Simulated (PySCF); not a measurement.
# FrH at other levels of theory, part 2 of 2

PySCF 2.14.0; each run moves one setting of the base script, with the edits that it forces. The steps go on from the part before.

### 5 CASCI (ROHF)

Variant 3 changes step after the SCF: none → casci; SCF type: UHF → ROHF; active space: none → 2 electrons in 2 orbitals.

input.py reads:

```python
from pyscf import gto, scf, mcscf

mol = gto.M(
    atom='Fr 0 0 0; H 0 0 2.525',
    basis='crenbl',
    ecp={'Fr': 'crenbl'},
    charge=0,
    spin=0,
    verbose=4,
)
mf = scf.ROHF(mol)
mf.kernel()
mc = mcscf.CASCI(mf, 2, 2)
mc.kernel()
mc.analyze()
mf.dip_moment()
print('orbital energies (hartree):', mf.mo_energy[..., max(0, mol.nelec[1]-3):mol.nelec[0]+3].round(4))
```

The run is started by

```sh
$ python input.py
```

The program printed:

```text
[... 20 set-up lines left out, the same as in an earlier log ...]
******** <class 'pyscf.scf.rohf.ROHF'> ********
method = ROHF
[... 12 set-up lines left out, the same as in an earlier log ...]
num. doubly occ = 5  num. singly occ = 0
[... 1 set-up line left out, the same as in an earlier log ...]
init E= -11.2638635849234
  HOMO = -0.305894301413467  LUMO = -0.104087321017208  gap/eV = 5.49145
cycle= 1 E= -19.4290859643191  delta_E= -8.17  |g|= 0.523  |ddm|= 33.5
  HOMO = -0.181066019295141  LUMO = 0.00853109314190048  gap/eV = 5.15920
cycle= 2 E= -19.4643713789423  delta_E= -0.0353  |g|= 0.0646  |ddm|= 3.82
  HOMO = -0.231389655617269  LUMO = 0.0135709172921168  gap/eV = 6.66572
cycle= 3 E= -19.4656448223632  delta_E= -0.00127  |g|= 0.0189  |ddm|= 0.779
  HOMO = -0.226142865146713  LUMO = 0.0120332237433951  gap/eV = 6.48110
cycle= 4 E= -19.4657957015121  delta_E= -0.000151  |g|= 0.00305  |ddm|= 0.0911
  HOMO = -0.226271212649704  LUMO = 0.0120176726361081  gap/eV = 6.48417
cycle= 5 E= -19.4658165462095  delta_E= -2.08e-05  |g|= 0.00082  |ddm|= 0.0407
  HOMO = -0.226108744315181  LUMO = 0.0120262115102725  gap/eV = 6.47998
cycle= 6 E= -19.465818541507  delta_E= -2e-06  |g|= 0.0002  |ddm|= 0.009
  HOMO = -0.226032180091836  LUMO = 0.0120188304612472  gap/eV = 6.47770
cycle= 7 E= -19.4658186451923  delta_E= -1.04e-07  |g|= 3.9e-05  |ddm|= 0.0026
  HOMO = -0.226020117086478  LUMO = 0.0120188839356805  gap/eV = 6.47737
cycle= 8 E= -19.4658186482681  delta_E= -3.08e-09  |g|= 7.02e-06  |ddm|= 0.000754
  HOMO = -0.226020760811387  LUMO = 0.0120190216220986  gap/eV = 6.47739
cycle= 9 E= -19.4658186483557  delta_E= -8.76e-11  |g|= 1.5e-06  |ddm|= 8.01e-05
  HOMO = -0.226020504995423  LUMO = 0.0120191820248317  gap/eV = 6.47739
Extra cycle  E= -19.465818648359  delta_E= -3.28e-12  |g|= 6.46e-07  |ddm|= 1.29e-05
converged SCF energy = -19.465818648359

******** <class 'pyscf.mcscf.casci.CASCI'> ********
CAS (1e+1e, 2o), ncore = 4, nvir = 38
natorb = False
canonicalization = True
sorting_mo_energy = False
******** <class 'pyscf.fci.direct_spin1.FCISolver'> ********
max. cycles = 200
conv_tol = 1e-08
davidson only = False
linear dependence = 1e-12
level shift = 0.001
max iter space = 12
nroots = 1
pspace_size = 400
spin = None
Density matrix diagonal elements [1.99920444e+00 7.95564756e-04]
CASCI converged
CASCI E = -19.4659990600301  E(CI) = -0.873633380751812  S^2 = 0.0000000
Natural occ [1.99931296e+00 6.87039280e-04]
Natural orbital (expansion on meta-Lowdin AOs) in CAS space
               #1        #2
0 Fr 6s         -0.01166   0.01298
0 Fr 7s         -0.39758   0.78840
0 Fr 8s          0.04636   0.04754
0 Fr 9s         -0.02088   0.06166
0 Fr 10s        -0.03824   0.03239
0 Fr 6px        -0.00000   0.00000
0 Fr 6py        -0.00551  -0.00626
0 Fr 6pz         0.00000  -0.00000
0 Fr 7px         0.00000   0.00000
0 Fr 7py         0.00975   0.00769
0 Fr 7pz        -0.00000  -0.00000
0 Fr 8px        -0.00000  -0.00000
0 Fr 8py        -0.08411  -0.02646
0 Fr 8pz         0.00000   0.00000
0 Fr 9px         0.00000   0.00000
0 Fr 9py        -0.21442  -0.09874
0 Fr 9pz         0.00000   0.00000
0 Fr 10px        0.00000  -0.00000
0 Fr 10py        0.10882   0.52081
0 Fr 10pz        0.00000   0.00000
0 Fr 6dxy        0.00000  -0.00000
0 Fr 6dyz       -0.00000  -0.00000
0 Fr 6dz^2      -0.00000  -0.00000
0 Fr 6dxz        0.00000   0.00000
0 Fr 6dx2-y2    -0.02280  -0.00688
0 Fr 7dxy       -0.00000   0.00000
0 Fr 7dyz       -0.00000  -0.00000
0 Fr 7dz^2       0.00000  -0.00000
0 Fr 7dxz       -0.00000  -0.00000
0 Fr 7dx2-y2     0.01499  -0.00024
0 Fr 8dxy       -0.00000  -0.00000
0 Fr 8dyz        0.00000   0.00000
0 Fr 8dz^2      -0.00000   0.00000
0 Fr 8dxz       -0.00000  -0.00000
0 Fr 8dx2-y2     0.17016   0.00496
0 Fr 9dxy       -0.00000   0.00000
0 Fr 9dyz        0.00000   0.00000
0 Fr 9dz^2      -0.00000  -0.00000
0 Fr 9dxz       -0.00000   0.00000
0 Fr 9dx2-y2    -0.04539  -0.02905
1 H 1s           0.84928   0.24577
1 H 2s           0.11604   0.14642
1 H 3s           0.07789   0.06562
1 H 4s           0.01252   0.04798
<mo_coeff-mcscf|mo_coeff-hf>  1      1        0.99999995
<mo_coeff-mcscf|mo_coeff-hf>  2      2        0.99601545
<mo_coeff-mcscf|mo_coeff-hf>  3      3        0.99601545
<mo_coeff-mcscf|mo_coeff-hf>  4      4        0.99999995
<mo_coeff-mcscf|mo_coeff-hf>  5      5        1.00000000
<mo_coeff-mcscf|mo_coeff-hf>  6      6        1.00000000
<mo_coeff-mcscf|mo_coeff-hf>  7      7        0.99831727
<mo_coeff-mcscf|mo_coeff-hf>  8      8        0.99831727
<mo_coeff-mcscf|mo_coeff-hf>  9      9        0.99999894
<mo_coeff-mcscf|mo_coeff-hf>  10     10       0.99849388
<mo_coeff-mcscf|mo_coeff-hf>  11     11       0.99849388
<mo_coeff-mcscf|mo_coeff-hf>  12     13       0.99063538
<mo_coeff-mcscf|mo_coeff-hf>  13     12       0.99063538
<mo_coeff-mcscf|mo_coeff-hf>  14     14       0.99999755
<mo_coeff-mcscf|mo_coeff-hf>  15     16       0.98493904
<mo_coeff-mcscf|mo_coeff-hf>  16     15       0.98493904
<mo_coeff-mcscf|mo_coeff-hf>  17     17       0.99999825
<mo_coeff-mcscf|mo_coeff-hf>  18     18       0.46292070
<mo_coeff-mcscf|mo_coeff-hf>  18     19       0.88639970
<mo_coeff-mcscf|mo_coeff-hf>  19     18       0.88639970
<mo_coeff-mcscf|mo_coeff-hf>  19     19      -0.46292070
<mo_coeff-mcscf|mo_coeff-hf>  20     20       0.99987187
<mo_coeff-mcscf|mo_coeff-hf>  21     21       0.99987187
<mo_coeff-mcscf|mo_coeff-hf>  22     22       0.99999872
<mo_coeff-mcscf|mo_coeff-hf>  23     23       0.99999869
<mo_coeff-mcscf|mo_coeff-hf>  24     24       0.99999396
<mo_coeff-mcscf|mo_coeff-hf>  25     25       0.99999550
<mo_coeff-mcscf|mo_coeff-hf>  26     26       0.99999550
<mo_coeff-mcscf|mo_coeff-hf>  27     27       0.99999378
<mo_coeff-mcscf|mo_coeff-hf>  28     28       0.99992547
<mo_coeff-mcscf|mo_coeff-hf>  29     29       0.99992547
<mo_coeff-mcscf|mo_coeff-hf>  30     30       0.45212322
<mo_coeff-mcscf|mo_coeff-hf>  30     31       0.89195546
<mo_coeff-mcscf|mo_coeff-hf>  31     30       0.89195546
<mo_coeff-mcscf|mo_coeff-hf>  31     31      -0.45212322
<mo_coeff-mcscf|mo_coeff-hf>  32     32       0.99999978
<mo_coeff-mcscf|mo_coeff-hf>  33     33       0.99999983
<mo_coeff-mcscf|mo_coeff-hf>  34     34       0.99999999
<mo_coeff-mcscf|mo_coeff-hf>  35     35       0.98663769
<mo_coeff-mcscf|mo_coeff-hf>  36     36       0.98663769
<mo_coeff-mcscf|mo_coeff-hf>  37     37       0.99999993
<mo_coeff-mcscf|mo_coeff-hf>  38     38       0.94493961
<mo_coeff-mcscf|mo_coeff-hf>  39     39       0.94493961
<mo_coeff-mcscf|mo_coeff-hf>  40     40       0.99739596
<mo_coeff-mcscf|mo_coeff-hf>  41     41       0.99739596
<mo_coeff-mcscf|mo_coeff-hf>  42     42       0.99999993
<mo_coeff-mcscf|mo_coeff-hf>  43     43       1.00000000
<mo_coeff-mcscf|mo_coeff-hf>  44     44       1.00000000
** Largest CI components **
  [alpha occ-orbitals] [beta occ-orbitals]            CI coefficient
  [0]                  [0]                             0.999772928297
 ** Mulliken pop on meta-lowdin orthogonal AOs  **
 ** Mulliken pop  **
pop of  0 Fr 6s           1.81860
pop of  0 Fr 7s           0.31816
pop of  0 Fr 8s           0.02868
pop of  0 Fr 9s           0.05707
pop of  0 Fr 10s          0.10464
pop of  0 Fr 6px          0.00357
pop of  0 Fr 6py          0.00371
pop of  0 Fr 6pz          0.01567
pop of  0 Fr 7px          0.00392
pop of  0 Fr 7py          0.00433
pop of  0 Fr 7pz          0.15283
pop of  0 Fr 8px          0.16146
pop of  0 Fr 8py          0.16980
pop of  0 Fr 8pz          1.82634
pop of  0 Fr 9px          1.82984
pop of  0 Fr 9py          1.71670
pop of  0 Fr 9pz          0.00016
pop of  0 Fr 10px         0.00018
pop of  0 Fr 10py         0.02590
pop of  0 Fr 10pz         0.00395
pop of  0 Fr 6dxy         0.00011
pop of  0 Fr 6dyz         0.00000
pop of  0 Fr 6dz^2        0.00000
pop of  0 Fr 6dxz         0.00007
pop of  0 Fr 6dx2-y2      0.00142
pop of  0 Fr 7dxy         0.00022
pop of  0 Fr 7dyz         0.00000
pop of  0 Fr 7dz^2        0.00000
pop of  0 Fr 7dxz         0.00000
pop of  0 Fr 7dx2-y2      0.00050
pop of  0 Fr 8dxy         0.00014
pop of  0 Fr 8dyz         0.00000
pop of  0 Fr 8dz^2        0.00000
pop of  0 Fr 8dxz         0.00064
pop of  0 Fr 8dx2-y2      0.06998
pop of  0 Fr 9dxy         0.00057
pop of  0 Fr 9dyz         0.00000
pop of  0 Fr 9dz^2        0.00000
pop of  0 Fr 9dxz         0.00033
pop of  0 Fr 9dx2-y2      0.00446
pop of  1 H 1s            1.58236
pop of  1 H 2s            0.06816
pop of  1 H 3s            0.01757
pop of  1 H 4s            0.00796
 ** Mulliken atomic charges  **
charge of    0Fr =      0.67605
charge of    1H =     -0.67605
Mulliken spin population analysis on meta-Lowdin AOs:
 ** Mulliken pop on meta-lowdin orthogonal AOs  **
 ** Mulliken pop  **
pop of  0 Fr 6s          -0.00000
pop of  0 Fr 7s           0.00000
pop of  0 Fr 8s          -0.00000
pop of  0 Fr 9s          -0.00000
pop of  0 Fr 10s         -0.00000
pop of  0 Fr 6px          0.00000
pop of  0 Fr 6py          0.00000
pop of  0 Fr 6pz          0.00000
pop of  0 Fr 7px          0.00000
pop of  0 Fr 7py          0.00000
pop of  0 Fr 7pz         -0.00000
pop of  0 Fr 8px          0.00000
pop of  0 Fr 8py         -0.00000
pop of  0 Fr 8pz          0.00000
pop of  0 Fr 9px         -0.00000
pop of  0 Fr 9py          0.00000
pop of  0 Fr 9pz          0.00000
pop of  0 Fr 10px         0.00000
pop of  0 Fr 10py        -0.00000
pop of  0 Fr 10pz        -0.00000
pop of  0 Fr 6dxy        -0.00000
pop of  0 Fr 6dyz        -0.00000
pop of  0 Fr 6dz^2       -0.00000
pop of  0 Fr 6dxz        -0.00000
pop of  0 Fr 6dx2-y2      0.00000
pop of  0 Fr 7dxy        -0.00000
pop of  0 Fr 7dyz        -0.00000
pop of  0 Fr 7dz^2        0.00000
pop of  0 Fr 7dxz        -0.00000
pop of  0 Fr 7dx2-y2     -0.00000
pop of  0 Fr 8dxy        -0.00000
pop of  0 Fr 8dyz        -0.00000
pop of  0 Fr 8dz^2        0.00000
pop of  0 Fr 8dxz         0.00000
pop of  0 Fr 8dx2-y2      0.00000
pop of  0 Fr 9dxy        -0.00000
pop of  0 Fr 9dyz        -0.00000
pop of  0 Fr 9dz^2       -0.00000
pop of  0 Fr 9dxz         0.00000
pop of  0 Fr 9dx2-y2      0.00000
pop of  1 H 1s           -0.00000
pop of  1 H 2s           -0.00000
pop of  1 H 3s           -0.00000
pop of  1 H 4s           -0.00000
 ** Mulliken atomic charges  **
charge of    0Fr =      9.00000
charge of    1H =      1.00000
spop of 0 Fr 6s        -0.00000
spop of 0 Fr 7s         0.00000
spop of 0 Fr 8s        -0.00000
spop of 0 Fr 9s        -0.00000
spop of 0 Fr 10s       -0.00000
spop of 0 Fr 6px        0.00000
spop of 0 Fr 6py        0.00000
spop of 0 Fr 6pz        0.00000
spop of 0 Fr 7px        0.00000
spop of 0 Fr 7py        0.00000
spop of 0 Fr 7pz       -0.00000
spop of 0 Fr 8px        0.00000
spop of 0 Fr 8py       -0.00000
spop of 0 Fr 8pz        0.00000
spop of 0 Fr 9px       -0.00000
spop of 0 Fr 9py        0.00000
spop of 0 Fr 9pz        0.00000
spop of 0 Fr 10px       0.00000
spop of 0 Fr 10py      -0.00000
spop of 0 Fr 10pz      -0.00000
spop of 0 Fr 6dxy      -0.00000
spop of 0 Fr 6dyz      -0.00000
spop of 0 Fr 6dz^2     -0.00000
spop of 0 Fr 6dxz      -0.00000
spop of 0 Fr 6dx2-y2    0.00000
spop of 0 Fr 7dxy      -0.00000
spop of 0 Fr 7dyz      -0.00000
spop of 0 Fr 7dz^2      0.00000
spop of 0 Fr 7dxz      -0.00000
spop of 0 Fr 7dx2-y2   -0.00000
spop of 0 Fr 8dxy      -0.00000
spop of 0 Fr 8dyz      -0.00000
spop of 0 Fr 8dz^2      0.00000
spop of 0 Fr 8dxz       0.00000
spop of 0 Fr 8dx2-y2    0.00000
spop of 0 Fr 9dxy      -0.00000
spop of 0 Fr 9dyz      -0.00000
spop of 0 Fr 9dz^2     -0.00000
spop of 0 Fr 9dxz       0.00000
spop of 0 Fr 9dx2-y2    0.00000
spop of 1 H 1s         -0.00000
spop of 1 H 2s         -0.00000
spop of 1 H 3s         -0.00000
spop of 1 H 4s         -0.00000
Mulliken atomic spins:
spin of  0Fr =      0.00000
spin of  1H =      0.00000
Dipole moment(X, Y, Z, Debye):  0.00000, -0.00000, -8.85210
orbital energies (hartree): [-0.6102 -0.6046 -0.226   0.012   0.0336  0.0336]
```

It took 0.92 s on 1 thread, shared host.

Result: E(SCF) = -19.465819 Eh (no change), 9 cycles, E(CAS) − E(SCF) = -0.00018 Eh, μ = 8.85 D (of the SCF density).

Natural occupations of the active orbitals: 2.00, 0.00. All lie within 0.1 of a whole number.

### 6 Gradient

Variant 4 changes step after the SCF: none → gradient.

input.py reads:

```python
from pyscf import gto, scf

mol = gto.M(
    atom='Fr 0 0 0; H 0 0 2.525',
    basis='crenbl',
    ecp={'Fr': 'crenbl'},
    charge=0,
    spin=0,
    verbose=4,
)
mf = scf.UHF(mol)
mf.kernel()
mf.nuc_grad_method().kernel()
mf.dip_moment()
print('orbital energies (hartree):', [e[max(0, n-3):n+3].round(4) for e, n in zip(mf.mo_energy, mol.nelec)])
```

The run is started by

```sh
$ python input.py
```

The program printed:

```text
[... 20 set-up lines left out, the same as in an earlier log ...]
******** <class 'pyscf.scf.uhf.UHF'> ********
method = UHF
[... 14 set-up lines left out, the same as in an earlier log ...]
init E= -11.2625898678628
[... the frontier-level lines of each cycle are left out ...]
cycle= 1 E= -19.4285956913193  delta_E= -8.17  |g|= 0.37  |ddm|= 33.5
cycle= 2 E= -19.4643514428707  delta_E= -0.0358  |g|= 0.046  |ddm|= 3.82
cycle= 3 E= -19.4656437749225  delta_E= -0.00129  |g|= 0.0134  |ddm|= 0.778
cycle= 4 E= -19.4657959713871  delta_E= -0.000152  |g|= 0.00215  |ddm|= 0.0915
cycle= 5 E= -19.4658165849712  delta_E= -2.06e-05  |g|= 0.000574  |ddm|= 0.0406
cycle= 6 E= -19.465818529802  delta_E= -1.94e-06  |g|= 0.000143  |ddm|= 0.00901
cycle= 7 E= -19.4658186373135  delta_E= -1.08e-07  |g|= 3.47e-05  |ddm|= 0.0026
cycle= 8 E= -19.4658186427168  delta_E= -5.4e-09  |g|= 1.82e-05  |ddm|= 0.000787
cycle= 9 E= -19.4658186445958  delta_E= -1.88e-09  |g|= 1.45e-05  |ddm|= 0.000178
cycle= 10 E= -19.4658186472848  delta_E= -2.69e-09  |g|= 8.18e-06  |ddm|= 0.000319
cycle= 11 E= -19.465818648343  delta_E= -1.06e-09  |g|= 1.48e-06  |ddm|= 0.000308
cycle= 12 E= -19.4658186483592  delta_E= -1.61e-11  |g|= 3.67e-07  |ddm|= 4.48e-05
Extra cycle  E= -19.4658186483596  delta_E= -4.62e-13  |g|= 2.12e-07  |ddm|= 5.58e-06
converged SCF energy = -19.4658186483596  <S^2> = 2.2435387e-12  2S+1 = 1

******** <class 'pyscf.grad.uhf.Gradients'> for <class 'pyscf.scf.uhf.UHF'> ********
unit = Eh/Bohr
--------------- UHF gradients ---------------
         x                y                z
0 Fr    -0.0000000000    -0.0000000000     0.0088825045
1 H     0.0000000000     0.0000000000    -0.0088825045
----------------------------------------------
Dipole moment(X, Y, Z, Debye):  0.00000,  0.00000, -8.85209
orbital energies (hartree): [array([-0.6102, -0.6046, -0.226 ,  0.012 ,  0.0336,  0.0336]), array([-0.6102, -0.6046, -0.226 ,  0.012 ,  0.0336,  0.0336])]
```

Wall time 1 s (1 thread, shared host).

This run: E(SCF) = -19.465819 Eh (no change), 12 cycles, μ = 8.85 D, gradient on the second atom -0.0089 Eh/bohr.

### 7 Comparison

The summary covers parts 1 to 2.

```tsv
run	E(SCF) (hartree)	from base (eV)	cycles	gap (eV)	SCF dipole (D)	after the SCF
base	-19.465819	0	12	6.48	8.85	n/a
r2scan (UKS)	-19.784381	not comparable	10	2.29	7.55	n/a
revtpss (UKS)	-19.765684	not comparable	9	2.01	7.41	n/a
CASCI (ROHF)	-19.465819	0.0000	9	n/a	8.85	CASCI correlation -0.005 eV
gradient	-19.465819	0.0000	12	6.48	8.85	n/a
```

Wall time on 1 thread, shared host, start-up included: base 0.69 s; r2scan (UKS) 3.3 s; revtpss (UKS) 4.2 s; CASCI (ROHF) 0.92 s; gradient 1 s.

What this shows: Total energies of different functionals can't be compared with each other; differences within one functional can. The dearest run is “revtpss (UKS)”, at 4.2 s against 0.69 s.
